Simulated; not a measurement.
# Al3Si3N: one candidate of a structure search, part 3 of 3

Aim: relax a trial structure of Al3Si3N and see where it ends.

DFT PBE, scalar-relativistic, plane waves, PAW. Earlier steps stand in the parts before.

## 6. Final relaxation

The end of the coarse run is made exact in the group found at a tolerance of 0.06 Å and reduced to its primitive cell.

File input.yaml:

```yaml
crystal:
  lattice:
    - [3.6023981454, 0.0, 0.0]
    - [0.0, 3.6023981454, 0.0]
    - [0.0, 0.0, 9.8437620648]
  atoms:
    - { symbol: Al, position: [0.5, 0.5, 0.2531243236] }
    - { symbol: Al, position: [0.5, 0.5, 0.7468756764] }
    - { symbol: Al, position: [0.0, 0.0, 0.0] }
    - { symbol: Si, position: [0.0, 0.0, 0.3319749323] }
    - { symbol: Si, position: [0.0, 0.0, 0.6680250677] }
    - { symbol: Si, position: [0.5, 0.5, 0.0] }
    - { symbol: "N", position: [0.0, 0.0, 0.5] }
basis:
  ecutwfc: 420
kpoints:
  mp_grid: { grid: [10, 10, 4] }
hamiltonian:
  xc: pbe
scf:
  occupations: { method: gaussian, width: 0.1 }
output:
  forces: true
  stress: true
  eigenvalues: true
relax:
  adjacent_minimum: "off"
  f_tol: 0.01
  max_steps: 80
  cell: { stress_tol: 0.05 }
```

The run is started by

```sh
dft run input.yaml --threads 1 --pin off --max-ram 2048MiB --backend cpu --events-out ev --progress --plain --runs-dir out
```

Output:

```text
Warning: RAYON_NUM_THREADS=1 ignored (pool sized by the plan → 1); use --threads N
Engine: dft, aarch64-unknown-linux-gnu
Pseudopotentials: kind: paw
Pseudopotential: Al, paw, valence charge 3, recommended cutoff 420 eV (normal), Al.paw
Pseudopotential: Si, paw, valence charge 4, recommended cutoff 420 eV (normal), Si.paw
Pseudopotential: N, paw, valence charge 5, recommended cutoff 420 eV (normal), N.paw
Functional definition: PBE
  parameter kappa = 0.804
  parameter beta = 0.06672455060314922
  exchange = pbe_x(kappa = kappa, mu = beta*pi^2/3)
  correlation = pbe_c(beta = beta)
Crystal: 7 atoms, lattice volume = 127.745 Å³
Basis set: ecut = 420 eV, 2497 PW (Γ), exchange–correlation on 50×50×144 points (8 copies of the dense FFT grid, shifted against one another)
Bands: 20, of which v1, the nominal top of the filled ones, is band 13 counted from 1 (12 counted from 0)
Symmetry: 16 space group operations
Space group: P4/mmm (ITA 123), of the structure as read, at distance tolerance 5.0e-5 Å
k-points: 63 of 400
Non-local potential: Al, projectors of the file, l = 0: 2, l = 1: 2, l = 2: 1
Non-local potential: Si, projectors of the file, l = 0: 2, l = 1: 2, l = 2: 2
Non-local potential: N, projectors of the file, l = 0: 2, l = 1: 2, l = 2: 1
PAW form: soft (Blöchl's): semilocal exchange-correlation on the pseudo side does not see the compensation charge
PAW one-centre angular grid: Al, 110 points (default); XC on 64 Gauss nodes
PAW one-centre angular grid: Si, 110 points (default); XC on 64 Gauss nodes
PAW one-centre angular grid: N, 110 points (default); XC on 64 Gauss nodes
Initial density: superposition of atomic densities (neutral atoms: chi_scale 0, normalization atom), corrected by the library's trained network
Initial wavefunctions: pseudopotential atomic-orbital guess
Functional: x = pbe(κ = 0.804, μ = 0.2195149727645171), c = pbe(β = 0.06672455060314922)
SCF iter   1: F=—  HF=-3902.120632 eV  |F-HF|=—  |Δ(HF+E_count)|=         —  Δρ=4.13e-3  dr2=4.75e-2  ethr=1.77e-3  ⟨swp⟩=7.1  Hψ=8100  notcnv=0
preconditioner: auto → Kerker (q_TF=auto, 2.092 Å⁻¹)  [metal: Δε(μ)=0.021 eV  Ē_g=7.658 eV  σ=0.100 eV  W_gap=0.12  n_scr=18 (ndim 8)  ℏωp=16.8 eV  f_vac=0.000  D(μ)=2.48/eV (n_scr^D=16)]
SCF iter   2: F=—  HF=-3902.115422 eV  |F-HF|=—  |Δ(HF+E_count)|=   5.21e-3  Δρ=2.13e-3  dr2=1.36e-2  ethr=1.83e-4  ⟨swp⟩=1.0  Hψ=1764  notcnv=0
SCF iter   3: F=—  HF=-3902.112879 eV  |F-HF|=—  |Δ(HF+E_count)|=   2.54e-3  Δρ=4.31e-4  dr2=1.00e-3  ethr=5.22e-5  ⟨swp⟩=2.3  Hψ=1803  notcnv=0
SCF iter   4: F=—  HF=-3902.112759 eV  |F-HF|=—  |Δ(HF+E_count)|=   1.19e-4  Δρ=1.65e-4  dr2=2.90e-4  ethr=3.85e-6  ⟨swp⟩=1.0  Hψ=1152  notcnv=0
SCF iter   5: F=—  HF=-3902.112739 eV  |F-HF|=—  |Δ(HF+E_count)|=   2.02e-5  Δρ=6.05e-5  dr2=2.22e-5  ethr=1.11e-6  ⟨swp⟩=2.3  Hψ=1627  notcnv=0
SCF iter   6: F=—  HF=-3902.112873 eV  |F-HF|=—  |Δ(HF+E_count)|=   1.34e-4  Δρ=2.07e-5  dr2=1.53e-6  ethr=8.54e-8  ⟨swp⟩=2.4  Hψ=1866  notcnv=0
SCF iter   7: F=-3902.112874 eV  HF=-3902.112874 eV  |F-HF|=5.68e-8  |Δ(HF+E_count)|=   9.23e-7  Δρ=4.53e-6  dr2=3.97e-8  ethr=3.85e-10  ⟨swp⟩=7.1  Hψ=6747  notcnv=0
SCF 1 converged in 7 iterations: F = -3902.112874 eV  dr2 = 3.97e-8
relax step   1: F+E_penalty+E_count = -3902.11287445 eV  Δ(F+E_penalty+E_count) = +0.000e0 eV  max|allowed force component| = 1.489e-1 eV/Å  Δτ_max = 0.0000 Å  P = +0.100 GPa  Ω = 127.745 Å³  (7 SCF iters, dr2 threshold 1.00e-7 eV, accepted)
Crystal: 7 atoms, lattice volume = 128.277 Å³
Basis set: ecut = 420 eV, 2537 PW (Γ), exchange–correlation on 50×50×144 points (8 copies of the dense FFT grid, shifted against one another)
Initial density: handed on by an earlier stage of this run
Initial wavefunctions: those handed on with the density
iter 1 solved again at ethr=9.77e-6 eV; its pass at ethr=3.10e-3 eV (dr2=2.54e-3 eV) is discarded
SCF iter   1: F=—  HF=-3902.116356 eV  |F-HF|=—  |Δ(HF+E_count)|=         —  Δρ=7.80e-4  dr2=2.56e-3  ethr=9.77e-6  ⟨swp⟩=2.6  Hψ=7622  notcnv=0
preconditioner: auto → Kerker (q_TF=auto, 2.091 Å⁻¹)  [metal: Δε(μ)=0.014 eV  Ē_g=7.681 eV  σ=0.100 eV  W_gap=0.08  n_scr=18 (ndim 8)  ℏωp=16.7 eV  f_vac=0.001  D(μ)=2.32/eV (n_scr^D=8)]
SCF iter   2: F=—  HF=-3902.116121 eV  |F-HF|=—  |Δ(HF+E_count)|=   2.35e-4  Δρ=4.56e-4  dr2=8.85e-4  ethr=9.77e-6  ⟨swp⟩=1.0  Hψ=1260  notcnv=0
SCF iter   3: F=—  HF=-3902.116014 eV  |F-HF|=—  |Δ(HF+E_count)|=   1.07e-4  Δρ=6.85e-5  dr2=1.21e-5  ethr=3.41e-6  ⟨swp⟩=1.1  Hψ=1285  notcnv=0
SCF iter   4: F=—  HF=-3902.116176 eV  |F-HF|=—  |Δ(HF+E_count)|=   1.62e-4  Δρ=3.05e-5  dr2=3.88e-6  ethr=4.67e-8  ⟨swp⟩=2.5  Hψ=2050  notcnv=0
SCF iter   5: F=—  HF=-3902.116178 eV  |F-HF|=—  |Δ(HF+E_count)|=   2.47e-6  Δρ=1.01e-5  dr2=8.06e-7  ethr=1.49e-8  ⟨swp⟩=2.3  Hψ=1907  notcnv=0
SCF iter   6: F=-3902.116179 eV  HF=-3902.116179 eV  |F-HF|=3.13e-8  |Δ(HF+E_count)|=   3.31e-7  Δρ=3.50e-6  dr2=5.78e-8  ethr=2.69e-9  ⟨swp⟩=5.5  Hψ=5368  notcnv=0
SCF 2 converged in 6 iterations: F = -3902.116179 eV  dr2 = 5.78e-8
relax step   2: F+E_penalty+E_count = -3902.11617850 eV  Δ(F+E_penalty+E_count) = -3.304e-3 eV  max|allowed force component| = 4.971e-2 eV/Å  Δτ_max = 0.0229 Å  P = -0.128 GPa  Ω = 128.277 Å³  energy of the carried Pulay correction = -3.143e-4 eV  (6 SCF iters, dr2 threshold 7.00e-7 eV, accepted)
Crystal: 7 atoms, lattice volume = 128.158 Å³
iter 1 solved again at ethr=1.62e-6 eV; its pass at ethr=3.10e-3 eV (dr2=4.20e-4 eV) is discarded
SCF iter   1: F=—  HF=-3902.116495 eV  |F-HF|=—  |Δ(HF+E_count)|=         —  Δρ=3.08e-4  dr2=4.53e-4  ethr=1.62e-6  ⟨swp⟩=2.4  Hψ=7462  notcnv=0
preconditioner: auto → Kerker (q_TF=auto, 2.091 Å⁻¹)  [metal: Δε(μ)=0.021 eV  Ē_g=7.685 eV  σ=0.100 eV  W_gap=0.12  n_scr=18 (ndim 8)  ℏωp=16.7 eV  f_vac=0.000  D(μ)=2.34/eV (n_scr^D=8)]
SCF iter   2: F=—  HF=-3902.116601 eV  |F-HF|=—  |Δ(HF+E_count)|=   1.06e-4  Δρ=1.71e-4  dr2=1.71e-4  ethr=1.62e-6  ⟨swp⟩=1.0  Hψ=1260  notcnv=0
SCF iter   3: F=—  HF=-3902.116571 eV  |F-HF|=—  |Δ(HF+E_count)|=   3.01e-5  Δρ=2.35e-5  dr2=4.18e-6  ethr=6.56e-7  ⟨swp⟩=1.4  Hψ=1399  notcnv=0
SCF iter   4: F=—  HF=-3902.116570 eV  |F-HF|=—  |Δ(HF+E_count)|=   4.32e-7  Δρ=1.21e-5  dr2=1.21e-6  ethr=1.61e-8  ⟨swp⟩=2.3  Hψ=1905  notcnv=0
iter 5 did not close the SCF: its close was put off for the readings that it lacked (scf_convergence_deferred on its scf_iter line)
SCF iter   5: F=-3902.116570 eV  HF=-3902.116570 eV  |F-HF|=1.69e-8  |Δ(HF+E_count)|=   4.15e-8  Δρ=4.16e-6  dr2=5.40e-8  ethr=4.66e-9  ⟨swp⟩=2.1  Hψ=1575  notcnv=0
SCF iter   6: F=-3902.116570 eV  HF=-3902.116570 eV  |F-HF|=2.72e-9  |Δ(HF+E_count)|=   2.70e-8  Δρ=1.49e-6  dr2=6.90e-9  ethr=2.08e-10  ⟨swp⟩=1.9  Hψ=3894  notcnv=0
SCF 3 converged in 6 iterations: F = -3902.116570 eV  dr2 = 6.90e-9
relax step   3: F+E_penalty+E_count = -3902.11657044 eV  Δ(F+E_penalty+E_count) = -3.919e-4 eV  max|allowed force component| = 2.912e-2 eV/Å  Δτ_max = 0.0023 Å  P = -0.045 GPa  Ω = 128.158 Å³  energy of the carried Pulay correction = -2.439e-4 eV  (6 SCF iters, dr2 threshold 5.96e-7 eV, accepted)
Crystal: 7 atoms, lattice volume = 128.135 Å³
iter 1 solved again at ethr=9.54e-8 eV; its pass at ethr=3.10e-3 eV (dr2=2.48e-5 eV) is discarded
SCF iter   1: F=—  HF=-3902.116456 eV  |F-HF|=—  |Δ(HF+E_count)|=         —  Δρ=1.22e-4  dr2=2.30e-5  ethr=9.54e-8  ⟨swp⟩=1.1  Hψ=6614  notcnv=0
preconditioner: auto → Kerker (q_TF=auto, 2.091 Å⁻¹)  [metal: Δε(μ)=0.020 eV  Ē_g=7.687 eV  σ=0.100 eV  W_gap=0.11  n_scr=18 (ndim 8)  ℏωp=16.7 eV  f_vac=0.000  D(μ)=2.35/eV (n_scr^D=8)]
SCF iter   2: F=—  HF=-3902.116610 eV  |F-HF|=—  |Δ(HF+E_count)|=   1.54e-4  Δρ=5.16e-5  dr2=3.95e-6  ethr=8.85e-8  ⟨swp⟩=1.9  Hψ=1844  notcnv=0
SCF iter   3: F=—  HF=-3902.116609 eV  |F-HF|=—  |Δ(HF+E_count)|=   7.78e-7  Δρ=8.99e-6  dr2=1.91e-7  ethr=1.52e-8  ⟨swp⟩=2.1  Hψ=1980  notcnv=0
iter 4 did not close the SCF: its close was put off for the readings that it lacked (scf_convergence_deferred on its scf_iter line)
SCF iter   4: F=-3902.116609 eV  HF=-3902.116609 eV  |F-HF|=1.12e-8  |Δ(HF+E_count)|=   1.20e-8  Δρ=2.77e-6  dr2=4.60e-8  ethr=7.35e-10  ⟨swp⟩=1.2  Hψ=1381  notcnv=0
iter 5 did not close the SCF: its close was put off for the readings that it lacked (scf_convergence_deferred on its scf_iter line)
SCF iter   5: F=-3902.116609 eV  HF=-3902.116609 eV  |F-HF|=5.59e-9  |Δ(HF+E_count)|=   1.03e-8  Δρ=1.26e-6  dr2=8.43e-9  ethr=1.77e-10  ⟨swp⟩=2.0  Hψ=1974  notcnv=0
SCF iter   6: F=-3902.116609 eV  HF=-3902.116609 eV  |F-HF|=4.73e-11  |Δ(HF+E_count)|=  6.67e-10  Δρ=2.36e-7  dr2=1.99e-10  ethr=3.24e-11  ⟨swp⟩=2.3  Hψ=3904  notcnv=0
SCF 4 converged in 6 iterations: F = -3902.116609 eV  dr2 = 1.99e-10
relax step   4: F+E_penalty+E_count = -3902.11660948 eV  Δ(F+E_penalty+E_count) = -3.904e-5 eV  max|allowed force component| = 7.058e-3 eV/Å  Δτ_max = 0.0007 Å  P = -0.008 GPa  Ω = 128.135 Å³  energy of the carried Pulay correction = -2.303e-4 eV  (6 SCF iters, dr2 threshold 5.30e-8 eV, accepted)
Initial wavefunctions: pseudopotential atomic-orbital guess (no wavefunctions were taken with the density)
iter 1 solved again at ethr=1.05e-6 eV; its pass at ethr=3.10e-3 eV (dr2=2.74e-4 eV) is discarded
SCF iter   1: F=—  HF=-3902.116685 eV  |F-HF|=—  |Δ(HF+E_count)|=         —  Δρ=8.35e-6  dr2=2.33e-8  ethr=1.05e-6  ⟨swp⟩=2.6  Hψ=10854  notcnv=0
eigensolver tolerance schedule: the retry pair's looser diagonalisation over-reported the residual by 11724.25 of it (diagonalisation noise at an unbounded share of the residual, at the tolerance the schedule requests for it); recorded, not acted on — ethr = c·dr2/N_el stays at c = 1.0e-1
SCF iter   2: F=—  HF=-3902.116844 eV  |F-HF|=—  |Δ(HF+E_count)|=   1.59e-4  Δρ=4.58e-6  dr2=9.58e-9  ethr=8.98e-11  ⟨swp⟩=3.4  Hψ=2970  notcnv=0
SCF iter   3: F=—  HF=-3902.116844 eV  |F-HF|=—  |Δ(HF+E_count)|=   3.15e-8  Δρ=2.45e-6  dr2=2.02e-9  ethr=3.68e-11  ⟨swp⟩=2.0  Hψ=1991  notcnv=0
iter 4 did not close the SCF: its close was put off for the readings that it lacked (scf_convergence_deferred on its scf_iter line)
SCF iter   4: F=-3902.116844 eV  HF=-3902.116844 eV  |F-HF|=1.00e-10  |Δ(HF+E_count)|=   1.46e-8  Δρ=2.66e-7  dr2=3.08e-11  ethr=7.78e-12  ⟨swp⟩=2.0  Hψ=2029  notcnv=0
iter 5 did not close the SCF: its close was put off for the readings that it lacked (scf_convergence_deferred on its scf_iter line)
SCF iter   5: F=-3902.116844 eV  HF=-3902.116844 eV  |F-HF|=9.09e-13  |Δ(HF+E_count)|=  1.06e-10  Δρ=3.42e-8  dr2=2.36e-12  ethr=1.00e-12  ⟨swp⟩=1.0  Hψ=1260  notcnv=0
iter 6 did not close the SCF: its close was put off for the readings that it lacked (scf_convergence_deferred on its scf_iter line)
SCF iter   6: F=-3902.116844 eV  HF=-3902.116844 eV  |F-HF|=4.55e-13  |Δ(HF+E_count)|=  1.36e-12  Δρ=9.39e-9  dr2=2.60e-13  ethr=1.00e-12  ⟨swp⟩=1.0  Hψ=1260  notcnv=0
iter 7 did not close the SCF: its close was put off for the readings that it lacked (scf_convergence_deferred on its scf_iter line)
SCF iter   7: F=-3902.116844 eV  HF=-3902.116844 eV  |F-HF|=0.00e0  |Δ(HF+E_count)|=    0.00e0  Δρ=3.80e-9  dr2=7.28e-14  ethr=1.00e-12  ⟨swp⟩=1.0  Hψ=1260  notcnv=0
SCF iter   8: F=-3902.116844 eV  HF=-3902.116844 eV  |F-HF|=0.00e0  |Δ(HF+E_count)|=  4.55e-13  Δρ=3.92e-9  dr2=2.40e-14  ethr=1.00e-12  ⟨swp⟩=1.1  Hψ=2850  notcnv=0
SCF 5 converged in 8 iterations: F = -3902.116844 eV  dr2 = 2.40e-14
relax step   5: F+E_penalty+E_count = -3902.11684381 eV  Δ(F+E_penalty+E_count) = -2.343e-4 eV  max|allowed force component| = 7.044e-3 eV/Å  Δτ_max = 0.0000 Å  P = -0.005 GPa  Ω = 128.135 Å³  stress off target by 3.07e-2 GPa  SCF on the basis re-selected at this cell (its energy is not comparable with the rows above)  (8 SCF iters)
basis re-selected at this cell: Δ(F+E_penalty+E_count) = -2.343e-4 eV, ΔP = +0.003 GPa vs the last step (what re-selecting the basis moved, of the pressure what is left beyond the Pulay correction that the steps carried, after the strain that the cell walked since its last selection, with what the two solves' SCF thresholds leave and, on support functions, any second-order correction that the steps lacked; it is no measure of the basis error at this ecutwfc). This SCF's stress stands 3.07e-2 GPa from its target on what of the cell is left free (relax.cell.stress_tol is 5.00e-2 GPa) and its largest allowed force component is 7.04e-3 eV/Å (relax.f_tol is 1.00e-2 eV/Å): within both
SCF converged after 8 iterations
Free energy (F): -3902.116844 eV
Harris-Foulkes:  -3902.116844 eV  (|F-HF|=0.00e0)
Internal energy: -3902.105076 eV  (E = F + TS)
E sigma→0 (E₀):  -3902.110960 eV
Entropy (-TS):   -0.011768 eV (-1.681 meV/atom)
Fermi energy:    5.992407 eV
--- Per-component energies (eV) ---
  E_band       = 19.335082
  E_kinetic    = 315.395850
  E_local      = -429.957805  (includes V_loc(G=0)·N_el)
  E_nonlocal   = 155.694211
  E_hartree    = 157.217238
  E_xc         = -341.597014
  E_vxc        = -299.010210  (∫ρ·V_xc dr)
  E_paw        = -3067.252183  (= ΣΔE_a)
  E_vpaw       = -37.221553  (= ΣTr[D̂ρ^β])
  E_aug_tail   = 0.000111  (compensation charges beyond the density's cutoff)
  E_ewald      = -691.605483
  E_smearing   = -0.011768  (= −TS)
  E_closure    = -0.000000  (closes the sum)
  Σ components = -3902.116844   (vs F -3902.116844, Δ=0.00e0)
--- Forces (eV/Å), atoms counted from 1 ---
  atom   1  Al    -0.00000000     0.00000000     0.00059987
  atom   2  Al     0.00000000    -0.00000000    -0.00059987
  atom   3  Al    -0.00000000    -0.00000000     0.00000000
  atom   4  Si    -0.00000000     0.00000000     0.00704419
  atom   5  Si     0.00000000    -0.00000000    -0.00704419
  atom   6  Si     0.00000000    -0.00000000     0.00000000
  atom   7  N     -0.00000000     0.00000000     0.00000000
  max |Σ_I F_I| component: 8.67e-19 eV/Å
--- Stress (GPa, compression-positive) ---
        0.008088      -0.000000      -0.000000
       -0.000000       0.008088      -0.000000
       -0.000000      -0.000000      -0.030706
  P = ⅓ Tr σ = -0.0048 GPa (-0.048 kbar)
--- Band table (eV; the first three rows and the last of 63) ---
  k-point 0: bands = ["-9.4147", "-4.8601", "-4.3076", "-1.7943", "-0.5749", "3.1430", "3.4316", "3.4316", "5.2655", "5.2655", "6.1660", "6.2746", "6.2746", "6.3217", "7.6199", "8.0168", "8.0168", "8.4260", "9.5098", "9.7495"]
  k-point 1: bands = ["-9.4143", "-5.0011", "-3.9901", "-2.3340", "0.0348", "2.6787", "3.4382", "3.4382", "5.1725", "5.1725", "6.1948", "6.5179", "6.5179", "6.7163", "7.5024", "7.7680", "7.7680", "8.4477", "9.5973", "9.8220"]
  k-point 2: bands = ["-9.4139", "-5.0907", "-3.5833", "-2.8731", "0.6448", "2.1133", "3.4448", "3.4448", "5.0977", "5.0977", "6.2263", "6.8641", "6.8641", "7.0821", "7.4069", "7.4069", "7.4301", "8.4714", "9.4841", "10.2420"]
  k-point 62: bands = ["-9.0131", "-2.3284", "-1.2398", "1.2332", "1.2332", "1.3026", "1.3026", "1.3242", "1.8472", "2.0904", "3.2292", "3.2292", "4.1931", "4.3310", "4.5593", "4.5593", "5.6751", "8.3731", "9.3476", "9.3476"]
--- Relaxed structure (4 steps of the walk, 4 accepted, 1 SCFs on fresh bases) ---
  F+E_penalty+E_count = -3902.11684381 eV   max|allowed force component| = 7.044e-3 eV/Å   (the final SCF, on the basis selected at the relaxed cell)
  cell:  # Å, volume = 128.1350 Å³
    - [3.6046124499272705, 1.3775816627520889e-34, 6.474633814934817e-33]
    - [1.3775816627520889e-34, 3.6046124499272705, -6.1991174823844e-34]
    - [1.7504096682316293e-32, -1.6939448402241572e-33, 9.861670072110623]
  atoms:
    - { symbol: Al, position: [0.49999999999999994, 0.49999999999999994, 0.250651845596113] }
    - { symbol: Al, position: [0.49999999999999994, 0.49999999999999994, 0.7493481544038869] }
    - { symbol: Al, position: [-2.6758332439981013e-33, 1.8150789235967758e-34, -1.888132081468792e-20] }
    - { symbol: Si, position: [1.2038417834544192e-33, -3.996350947678611e-34, 0.3324538582417851] }
    - { symbol: Si, position: [1.7651974026795832e-33, -3.99635094767861e-34, 0.6675461417582148] }
    - { symbol: Si, position: [0.49999999999999994, 0.49999999999999994, -1.888132081468792e-20] }
    - { symbol: N, position: [1.3385687880858085e-33, 7.326472480400696e-35, 0.49999999999999994] }
```

Wall time 58 s (1 thread of Arm Neoverse V1, shared host); peak memory 0.44 GiB.

The steps of the relaxation:

| step | E - E(step 1) (eV/cell) | largest force component (eV/Å) | pressure (GPa) | volume (Å³) |
| --- | --- | --- | --- | --- |
| 1 | 0.0000 | 0.1489 | 0.10 | 127.75 |
| 2 | -0.0033 | 0.0497 | -0.13 | 128.28 |
| 3 | -0.0037 | 0.0291 | -0.04 | 128.16 |
| 4 | -0.0037 | 0.0071 | -0.01 | 128.13 |
| 5 | -0.0040 | 0.0070 | 0.00 | 128.13 |

Step 1 is the start. Step 5 repeats the geometry before it on a plane-wave basis chosen anew for that cell, so its energy need not be comparable with the rows above.

|  | before | after | change |
| --- | --- | --- | --- |
| a (Å) | 3.602 | 3.605 | +0.1 % |
| b (Å) | 3.602 | 3.605 | +0.1 % |
| c (Å) | 9.844 | 9.862 | +0.2 % |
| volume (Å³/atom) | 18.25 | 18.30 | +0.3 % |
| shortest distance (Å) | 1.654 | 1.652 | -0.1 % |
| space group (0.01 Å) | P4/mmm | P4/mmm | same |

Forces and stress were held to the start's 16 operations: a distortion of lower symmetry was not tested.

## 7. What came out

The summary covers parts 1 to 3. Changes of volume or cell count from the first structure of part 1.

```
                                                              quantity                                                                      value
                                symmetry at the end (tolerance 0.05 Å)                                               space group P4/mmm (No. 123)
                                                     conventional cell  a = 3.605 Å, b = 3.605 Å, c = 9.862 Å, α = 90.00°, β = 90.00°, γ = 90.00°
                                                                volume                                                              18.30 Å³/atom
energy over the elements (uncorrected; H, N, O, F and Cl as molecules)                                                              +0.26 eV/atom
                                                       gap on the mesh                                                               none (metal)
```

What this shows: The space group P4/mmm (No. 123) is kept, and the volume per atom grows by 33.6 % from the first guess. The formation energy is positive, so the separate elements lie lower. No finished test with a distortion of lower symmetry is shown, so the end may be a saddle point. A spin-polarised run here lost its starting moments, which speaks against magnetism, though one start doesn't rule it out. Where forces pass 15 eV/Å atoms stand far too close, the PAW spheres overlap strongly and those numbers are rough. Other magnetic orders were not searched.
